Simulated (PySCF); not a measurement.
# C6H7NS: runs on many settings, sound and unsound

Aim: see how C6H7NS (`N#CC[C@H]1CC=CS1`) answers to the choice of functional, basis, grid and SCF options, and what happens with inputs that are wrong on purpose.

The runs use PySCF 2.14.0, with density-fitted response routines of our own; the level of theory stands in each step. All values are computed, except where a source is named. Atoms count from 0, in the outputs and in this text.

### Step 1. The starting structure

15 atoms, charge 0, multiplicity 1; geometry from: GFN2-xTB.

Bonds of the start (Å): N0–C1 1.14, C1–C2 1.44, C2–C3 1.53, C3–C4 1.53, C4–C5 1.50, C5–C6 1.32, C6–S7 1.75, S7–C3 1.84, C2–H8 1.09, C2–H9 1.09, C3–H10 1.09, C4–H11 1.09, C4–H12 1.09, C5–H13 1.08, C6–H14 1.07.

### Step 2. Spin-spin couplings: PBE0/IGLO-II

What the job is given:

```
{"job": {"kind": "j", "xc": "PBE0", "basis": "IGLO-II", "scf": {"guess": "atom", "aux": "def2-qzvpp-jkfit"}}, "charge": 0, "multiplicity": 1}
N      3.250808     0.152839    -0.960918
C      2.398177    -0.307072    -0.354268
C      1.306344    -0.856121     0.407723
C      0.354734     0.255354     0.871236
C     -0.347663     0.943286    -0.304724
C     -1.697998     0.310235    -0.457926
C     -2.110776    -0.407231     0.575480
S     -0.969083    -0.512944     1.899190
H      0.761212    -1.571003    -0.216441
H      1.712192    -1.388877     1.272332
H      0.892309     0.962138     1.504753
H     -0.473217     2.012731    -0.105977
H      0.249761     0.848551    -1.214559
H     -2.281742     0.479256    -1.345859
H     -3.049471    -0.913154     0.695806
```

With the program's defaults for keys left out, this is: PBE0/IGLO-II indirect spin-spin coupling, non-relativistic, gas phase.

The run is started by

```sh
$ OMP_NUM_THREADS=1 python probes_run.py task.json out
```

This one command runs all jobs of the session in turn.

Standard output:

```text
final grid: 127592 points
cycle   1  E = -684.8760109039  dE =  2.644e+00  |g| = 1.348e+00  |ddm| = 3.527e+00
cycle   2  E = -684.4404926133  dE =  4.355e-01  |g| = 1.828e+00  |ddm| = 2.707e+00
cycle   3  E = -685.2937189172  dE = -8.532e-01  |g| = 3.497e-01  |ddm| = 1.983e+00
cycle   4  E = -685.3155982310  dE = -2.188e-02  |g| = 1.885e-01  |ddm| = 3.461e-01
cycle   5  E = -685.3222566739  dE = -6.658e-03  |g| = 7.110e-02  |ddm| = 1.554e-01
cycle   6  E = -685.3233232794  dE = -1.067e-03  |g| = 2.039e-02  |ddm| = 6.705e-02
cycle   7  E = -685.3234152148  dE = -9.194e-05  |g| = 4.696e-03  |ddm| = 1.622e-02
cycle   8  E = -685.3234206008  dE = -5.386e-06  |g| = 1.023e-03  |ddm| = 4.379e-03
cycle   9  E = -685.3234208530  dE = -2.522e-07  |g| = 3.051e-04  |ddm| = 1.119e-03
cycle  10  E = -685.3234208756  dE = -2.258e-08  |g| = 7.345e-05  |ddm| = 3.200e-04
cycle  11  E = -685.3234208770  dE = -1.455e-09  |g| = 1.594e-05  |ddm| = 1.122e-04
cycle  12  E = -685.3234208771  dE = -5.116e-11  |g| = 5.671e-06  |ddm| = 1.886e-05
converged SCF energy = -685.3234208771

Indirect spin-spin couplings (Hz)
  i      j    bonds     total        FC       PSO       DSO        SD
  0 N    1 C    1    -17.070   -11.215     0.018    -0.007    -5.867
  0 N    2 C    2      3.543     3.200     0.375     0.065    -0.098
  0 N    3 C    3     -0.646    -0.590    -0.005     0.019    -0.071
  0 N    8 H    3     -1.249    -1.090    -0.384     0.192     0.033
  0 N    9 H    3     -1.211    -1.065    -0.386     0.199     0.041
  1 C    2 C    1     60.138    61.615    -1.748     0.271         -
  1 C    3 C    2     -2.314    -2.304    -0.098     0.088         -
  1 C    4 C    3      0.925     0.916    -0.053     0.062         -
  1 C    6 C    4     -0.158    -0.152     0.028    -0.034         -
  1 C    7 S    3      2.519     2.545    -0.016    -0.010         -
  1 C    8 H    2    -10.132   -10.083    -0.103     0.053         -
  1 C    9 H    2    -10.519   -10.470    -0.077     0.028         -
  1 C   10 H    3      2.443     2.359    -0.137     0.221         -
  1 C   11 H    4     -0.331    -0.340     0.070    -0.062         -
  1 C   12 H    4     -0.240    -0.345    -0.424     0.529         -
  1 C   14 H    5      0.515     0.531     0.207    -0.223         -
  2 C    3 C    1     32.502    32.626    -0.414     0.289         -
  2 C    4 C    2      0.080     0.196    -0.167     0.050         -
  2 C    5 C    3      0.340     0.352    -0.015     0.003         -
  2 C    6 C    3     -0.617    -0.601    -0.009    -0.008         -
  2 C    7 S    2      3.397     3.528    -0.142     0.010         -
  2 C    8 H    1    130.211   128.818     0.330     1.064         -
  2 C    9 H    1    128.886   127.460     0.410     1.016         -
  2 C   10 H    2     -1.775    -1.759    -0.043     0.027         -
  2 C   11 H    3     10.405    10.434     0.283    -0.311         -
  2 C   12 H    3      8.775     8.707    -0.206     0.275         -
  2 C   13 H    4     -0.482    -0.458     0.194    -0.218         -
  3 C    4 C    1     33.593    34.036    -0.735     0.292         -
  3 C    5 C    2      0.268     0.614    -0.407     0.061         -
  3 C    6 C    2      3.405     3.456    -0.097     0.046         -
  3 C    7 S    1    -14.631   -15.473     0.791     0.052         -
  3 C    8 H    2     -6.876    -6.923    -0.066     0.113         -
  3 C    9 H    2     -5.780    -5.829    -0.027     0.076         -
  3 C   10 H    1    141.600   140.592    -0.227     1.235         -
  3 C   11 H    2     -2.630    -2.517    -0.182     0.069         -
  3 C   12 H    2     -3.632    -3.696    -0.024     0.089         -
  3 C   13 H    3      7.755     7.808     0.326    -0.378         -
  3 C   14 H    3      5.056     5.106     0.397    -0.447         -
  4 C    5 C    1     40.725    41.781    -1.311     0.255         -
  4 C    6 C    2      1.772     1.958    -0.203     0.017         -
  4 C    7 S    2     -0.958    -0.441    -0.520     0.003         -
  4 C    8 H    3      3.033     3.039    -0.180     0.174         -
  4 C    9 H    3      7.549     7.599     0.318    -0.368         -
  4 C   10 H    2     -2.262    -2.220    -0.048     0.006         -
  4 C   11 H    1    122.178   120.667     0.501     1.009         -
  4 C   12 H    1    125.218   123.758     0.405     1.055         -
  4 C   13 H    2      6.110     6.224     0.108    -0.222         -
  4 C   14 H    3      9.793     9.836     0.438    -0.481         -
  5 C    6 C    1     76.944    85.091    -8.388     0.241         -
  5 C    7 S    2     -0.248    -0.577     0.335    -0.006         -
  5 C    9 H    4     -0.188    -0.118     0.217    -0.287         -
  5 C   10 H    3      5.781     5.968     0.162    -0.349         -
  5 C   11 H    2     -9.098    -9.118     0.031    -0.011         -
  5 C   12 H    2     -6.487    -6.418    -0.045    -0.024         -
  5 C   13 H    1    156.550   155.636    -0.024     0.938         -
  5 C   14 H    2      2.971     4.290    -0.843    -0.476         -
  6 C    7 S    1    -20.276   -18.087    -2.235     0.045         -
  6 C    9 H    4     -0.222    -0.158     0.176    -0.241         -
  6 C   10 H    3      3.131     3.334     0.194    -0.397         -
  6 C   11 H    3      5.925     6.112     0.042    -0.229         -
  6 C   12 H    3      8.961     9.058     0.274    -0.371         -
  6 C   13 H    2      5.531     6.992    -1.056    -0.405         -
  6 C   14 H    1    169.503   168.959    -0.457     1.001         -
  7 S    8 H    3      0.648     0.762    -0.138     0.024         -
  7 S    9 H    3      0.892     0.853     0.003     0.036         -
  7 S   10 H    2      5.249     5.181     0.077    -0.009         -
  7 S   11 H    3      0.270     0.356    -0.032    -0.053         -
  7 S   12 H    3      0.386     0.493     0.005    -0.112         -
  7 S   13 H    3      2.317     2.107     0.351    -0.142         -
  7 S   14 H    2     10.932    11.273    -0.272    -0.069         -
  8 H    9 H    2    -17.070   -17.184     1.867    -1.753         -
  8 H   10 H    3     11.692    11.795     2.375    -2.478         -
  8 H   11 H    4     -0.426    -0.333     1.471    -1.564         -
  8 H   12 H    4     -0.250    -0.329    -1.007     1.085         -
  9 H   10 H    3      3.313     3.269    -0.002     0.046         -
  9 H   11 H    4      0.312     0.413     1.547    -1.648         -
 10 H   11 H    3      9.415     9.324    -0.712     0.802         -
 10 H   12 H    3      1.117     1.201     1.063    -1.147         -
 10 H   13 H    4     -0.268    -0.114     1.667    -1.821         -
 10 H   14 H    4     -0.213     0.109     1.726    -2.048         -
 11 H   12 H    2    -18.249   -18.333     1.803    -1.720         -
 11 H   13 H    3      3.465     3.542     0.842    -0.918         -
 11 H   14 H    4     -4.391    -4.193     1.488    -1.686         -
 12 H   13 H    3      4.016     4.033     0.248    -0.265         -
 12 H   14 H    4     -2.307    -2.144     1.623    -1.786         -
 13 H   14 H    3      6.608     6.946     0.523    -0.861         -
```

Run time: 2 min. Hardware: 1 thread, shared host.

Couplings over one to four bonds, nine at most of each reach (isotopes 13C, 1H, 15N, 33S):

```tsv
pair	bonds	J (Hz)	Fermi contact (Hz)	dihedral (°)
C6–H14	1	169.5	169.0	–
C5–H13	1	156.6	155.6	–
C3–H10	1	141.6	140.6	–
C2–H8	1	130.2	128.8	–
C2–H9	1	128.9	127.5	–
C4–H12	1	125.2	123.8	–
C4–H11	1	122.2	120.7	–
C5–C6	1	76.9	85.1	–
C1–C2	1	60.1	61.6	–
H11–H12	2	-18.2	-18.3	–
H8–H9	2	-17.1	-17.2	–
S7–H14	2	10.9	11.3	–
C1–H9	2	-10.5	-10.5	–
C1–H8	2	-10.1	-10.1	–
C5–H11	2	-9.1	-9.1	–
C3–H8	2	-6.9	-6.9	–
C5–H12	2	-6.5	-6.4	–
C4–H13	2	6.1	6.2	–
H8–H10	3	11.7	11.8	179
C2–H11	3	10.4	10.4	-144
C4–H14	3	9.8	9.8	178
H10–H11	3	9.4	9.3	-20
C6–H12	3	9.0	9.1	137
C2–H12	3	8.8	8.7	-25
C3–H13	3	7.8	7.8	-167
C4–H9	3	7.5	7.6	-174
H13–H14	3	6.6	6.9	0
H11–H14	4	-4.4	-4.2	–
H12–H14	4	-2.3	-2.1	–
```

The spin-dipole term was solved for some atoms only; pairs without it lack that part.

The response was solved for the nuclei of C, H, N alone, so couplings that need other nuclei can be missing.

Quadrupole couplings from the field gradients of the same density:

```tsv
atom	isotope	eQq/h (MHz)	η
S7	33S	42.2	0.76
N0	14N	-4.550	0.05
```

### Step 3. Shielding tensors: OPBE/6-31G*

Settings changed since step 2:

```diff
@@ -1,2 +1,2 @@
-{"job": {"kind": "j", "xc": "PBE0", "basis": "IGLO-II", "scf": {"guess": "atom", "aux": "def2-qzvpp-jkfit"}}, "charge": 0, "multiplicity": 1}
+{"job": {"kind": "nmr", "xc": "OPBE", "basis": "6-31G*", "pop": false, "scf": {"max_cycle": 72}}, "charge": 0, "multiplicity": 5}
 N      3.250808     0.152839    -0.960918
```

Method: OPBE/6-31G*.

Standard output:

```text
NotImplementedError: this response code serves closed shells only; the SCF ended at -685.22972784 Eh with <S^2> = 6.0101
```

Wall time 81 s (1 thread, shared host).

**What went wrong.** The input makes an open shell, and this response code serves closed shells alone. The remedy is to restore the closed-shell charge and spin, or use an unrestricted response code.

### Step 4. Shielding tensors: OPBE/6-31G*

Settings changed since step 3:

```diff
@@ -1,2 +1,2 @@
-{"job": {"kind": "nmr", "xc": "OPBE", "basis": "6-31G*", "pop": false, "scf": {"max_cycle": 72}}, "charge": 0, "multiplicity": 5}
+{"job": {"kind": "nmr", "xc": "OPBE", "basis": "6-31G*", "pop": false, "scf": {"aux": "def2-universal-jkfit"}}, "charge": 0, "multiplicity": 1}
 N      3.250808     0.152839    -0.960918
```

Level: GIAO OPBE/6-31G* NMR shielding, non-relativistic, gas phase.

Standard output:

```text
final grid: 127592 points
cycle   1  E = -685.5148535587  dE =  9.751e-01  |g| = 5.287e-01  |ddm| = 4.135e+00
cycle   2  E = -685.2776370745  dE =  2.372e-01  |g| = 1.114e+00  |ddm| = 1.741e+00
cycle   3  E = -685.5630436847  dE = -2.854e-01  |g| = 3.347e-01  |ddm| = 1.257e+00
cycle   4  E = -685.5893948621  dE = -2.635e-02  |g| = 6.374e-02  |ddm| = 3.220e-01
cycle   5  E = -685.5902188696  dE = -8.240e-04  |g| = 3.124e-02  |ddm| = 1.314e-01
cycle   6  E = -685.5904732402  dE = -2.544e-04  |g| = 1.493e-02  |ddm| = 5.468e-02
cycle   7  E = -685.5905321638  dE = -5.892e-05  |g| = 3.714e-03  |ddm| = 1.746e-02
cycle   8  E = -685.5905357774  dE = -3.614e-06  |g| = 7.494e-04  |ddm| = 4.285e-03
cycle   9  E = -685.5905359290  dE = -1.517e-07  |g| = 1.630e-04  |ddm| = 1.034e-03
cycle  10  E = -685.5905359352  dE = -6.147e-09  |g| = 5.724e-05  |ddm| = 2.447e-04
cycle  11  E = -685.5905359360  dE = -7.899e-10  |g| = 2.081e-05  |ddm| = 9.359e-05
converged SCF energy = -685.5905359360

GIAO shielding tensors (ppm)
atom      isotropic    diamagn.    paramagn.     s11        s22        s33       span
  0 N       16.154     341.776    -325.621   -134.813   -126.016    309.292    444.106
  1 C       93.142     255.766    -162.624     -6.112     -3.821    289.357    295.469
  2 C      170.833     250.081     -79.248    145.062    175.057    192.379     47.317
  3 C      147.066     247.882    -100.816    114.248    154.402    172.549     58.302
  4 C      154.837     249.393     -94.556    130.617    159.933    173.960     43.343
  5 C       88.125     254.539    -166.414     15.487    104.725    144.162    128.675
  6 C       79.991     261.298    -181.307      3.761     95.024    141.188    137.426
  7 S      422.094    1056.979    -634.884    288.753    318.079    659.451    370.699
  8 H       29.937      29.544       0.393     25.564     30.915     33.332      7.768
  9 H       30.151      28.113       2.038     24.218     30.528     35.708     11.489
 10 H       28.469      30.693      -2.224     24.706     27.028     33.672      8.966
 11 H       29.230      30.560      -1.330     24.346     27.465     35.878     11.532
 12 H       29.226      32.154      -2.927     24.241     29.618     33.820      9.578
 13 H       27.082      29.624      -2.542     24.511     26.134     30.601      6.089
 14 H       26.682      28.995      -2.313     24.316     25.716     30.014      5.698
```

Run time: 61 s. Hardware: 1 thread, shared host.

The references, computed at this level on geometries of the same kind, shield at (ppm): 1H TMS 32.39, 13C TMS 196.2, 15N NH3 258.7. Their shielding less the atom's gives the shift. The references are single molecules in the gas phase, so shifts against H2O, NH3 or PH3 are not on the usual liquid scales.

```tsv
atoms	environment	σ (ppm)	δ (ppm)
C6	alkene CH	80.0	116.2
C5	alkene CH	88.1	108.0
C1	nitrile carbon	93.1	103.0
C3	sp3 CH bonded to S	147.1	49.1
C4	allylic sp3 CH2	154.8	41.3
C2	sp3 CH2 α to a nitrile	170.8	25.3
H14	hydrogen on an alkene CH	26.68	5.71
H13	hydrogen on an alkene CH	27.08	5.31
H10	hydrogen on an sp3 CH bonded to S	28.47	3.92
H12	hydrogen on an allylic sp3 CH2	29.23	3.16
H11	hydrogen on an allylic sp3 CH2	29.23	3.16
H8	hydrogen on an sp3 CH2 α to a nitrile	29.94	2.45
H9	hydrogen on an sp3 CH2 α to a nitrile	30.15	2.24
N0	nitrile nitrogen	16.2	242.6
S7	sulfide sulfur	422	–
```

Ring of atoms C3, C4, C5, C6, S7: NICS(0) -5.8, NICS(1) -2.9, NICS(1)zz -2.3 ppm.

### Step 5. Shielding tensors: X3LYP/6-311G**

Settings changed since step 4:

```diff
@@ -1,4 +1,4 @@
-{"job": {"kind": "nmr", "xc": "OPBE", "basis": "6-31G*", "pop": false, "scf": {"aux": "def2-universal-jkfit"}}, "charge": 0, "multiplicity": 1}
+{"job": {"kind": "nmr", "xc": "X3LYP", "basis": "6-311G**", "pop": false, "scf": {"max_cycle": 65}}, "charge": 0, "multiplicity": 1}
 N      3.250808     0.152839    -0.960918
-C      2.398177    -0.307072    -0.354268
+C      2.568703    -0.215090    -0.475598
 C      1.306344    -0.856121     0.407723
```

With the program's defaults for keys left out, this is: GIAO X3LYP/6-311G** NMR shielding, non-relativistic, gas phase.

Standard output:

```text
final grid: 127592 points
cycle   1  E = -685.3199284629  dE =  1.666e+00  |g| = 7.455e-01  |ddm| = 3.387e+00
cycle   2  E = -685.2320141353  dE =  8.791e-02  |g| = 9.722e-01  |ddm| = 1.838e+00
cycle   3  E = -685.4303640530  dE = -1.983e-01  |g| = 1.449e-01  |ddm| = 1.268e+00
cycle   4  E = -685.4346194977  dE = -4.255e-03  |g| = 4.159e-02  |ddm| = 1.442e-01
cycle   5  E = -685.4349716835  dE = -3.522e-04  |g| = 1.556e-02  |ddm| = 4.240e-02
cycle   6  E = -685.4350247673  dE = -5.308e-05  |g| = 4.836e-03  |ddm| = 1.437e-02
cycle   7  E = -685.4350299372  dE = -5.170e-06  |g| = 1.518e-03  |ddm| = 5.553e-03
cycle   8  E = -685.4350305162  dE = -5.790e-07  |g| = 3.070e-04  |ddm| = 1.949e-03
cycle   9  E = -685.4350305383  dE = -2.209e-08  |g| = 7.216e-05  |ddm| = 2.808e-04
cycle  10  E = -685.4350305394  dE = -1.122e-09  |g| = 2.860e-05  |ddm| = 8.089e-05
cycle  11  E = -685.4350305396  dE = -1.928e-10  |g| = 4.945e-06  |ddm| = 2.774e-05
converged SCF energy = -685.4350305396

GIAO shielding tensors (ppm)
atom      isotropic    diamagn.    paramagn.     s11        s22        s33       span
  0 N       59.947     357.773    -297.826    -84.410    -78.204    342.454    426.864
  1 C       97.401     259.751    -162.349     -4.723      1.685    295.242    299.965
  2 C      143.332     245.835    -102.502    108.417    148.483    173.097     64.679
  3 C      133.623     246.300    -112.677     98.325    140.395    162.149     63.823
  4 C      139.861     245.426    -105.564    114.622    144.079    160.883     46.260
  5 C       62.844     253.608    -190.764    -29.382     84.946    132.969    162.350
  6 C       53.868     257.871    -204.003    -43.531     77.995    127.142    170.673
  7 S      362.791    1054.410    -691.619    219.983    242.221    626.168    406.184
  8 H       29.567      29.712      -0.145     25.401     30.479     32.822      7.422
  9 H       29.678      28.542       1.136     24.169     30.127     34.739     10.569
 10 H       28.376      31.098      -2.722     24.370     27.493     33.264      8.895
 11 H       28.934      30.387      -1.453     24.089     27.403     35.309     11.220
 12 H       29.297      32.225      -2.928     24.361     29.972     33.557      9.196
 13 H       26.803      30.697      -3.894     24.384     26.219     29.806      5.423
 14 H       26.223      29.918      -3.695     24.183     26.087     28.400      4.217
```

It took 71 s on 1 thread, shared host.

The run ended normally, but its values are not to be used for the molecule: one atom of the first bond was moved so that the bond is 0.8 times as long. Its HOMO lies at -6.17 eV, against -5.09 eV in step 4 (OPBE/6-31G*), a different level, so the two don't compare directly.

### Step 6. What came out

```
                            quantity                                            value
     largest coupling (PBE0/IGLO-II)                         1J(C,H) C6–H14, 169.5 Hz
13C shifts against TMS (OPBE/6-31G*)        116.2, 108.0, 103.0, 49.1, 41.3, 25.3 ppm
 1H shifts against TMS (OPBE/6-31G*)     5.71, 5.31, 3.92, 3.16, 3.16, 2.45, 2.24 ppm
15N shifts against NH3 (OPBE/6-31G*)                                        242.6 ppm
       shieldings of S (OPBE/6-31G*)                                     S7 422.1 ppm
       property runs in this session  4, of which 1 failed and 1 gave unsound results
```

In words: Single values in the summary come from the first run of each kind that ended normally (PBE0/IGLO-II; OPBE/6-31G*), which need not be the best level. Of the pairs computed, C6–H14 couples most strongly (169.5 Hz; Fermi contact 169.0 Hz). Couplings across rotatable bonds belong to this one conformer; where others are populated, the observed values are averages. At OPBE/6-31G*: The widest tensor belongs to N0: span 444 ppm, with a paramagnetic part of -326 ppm.
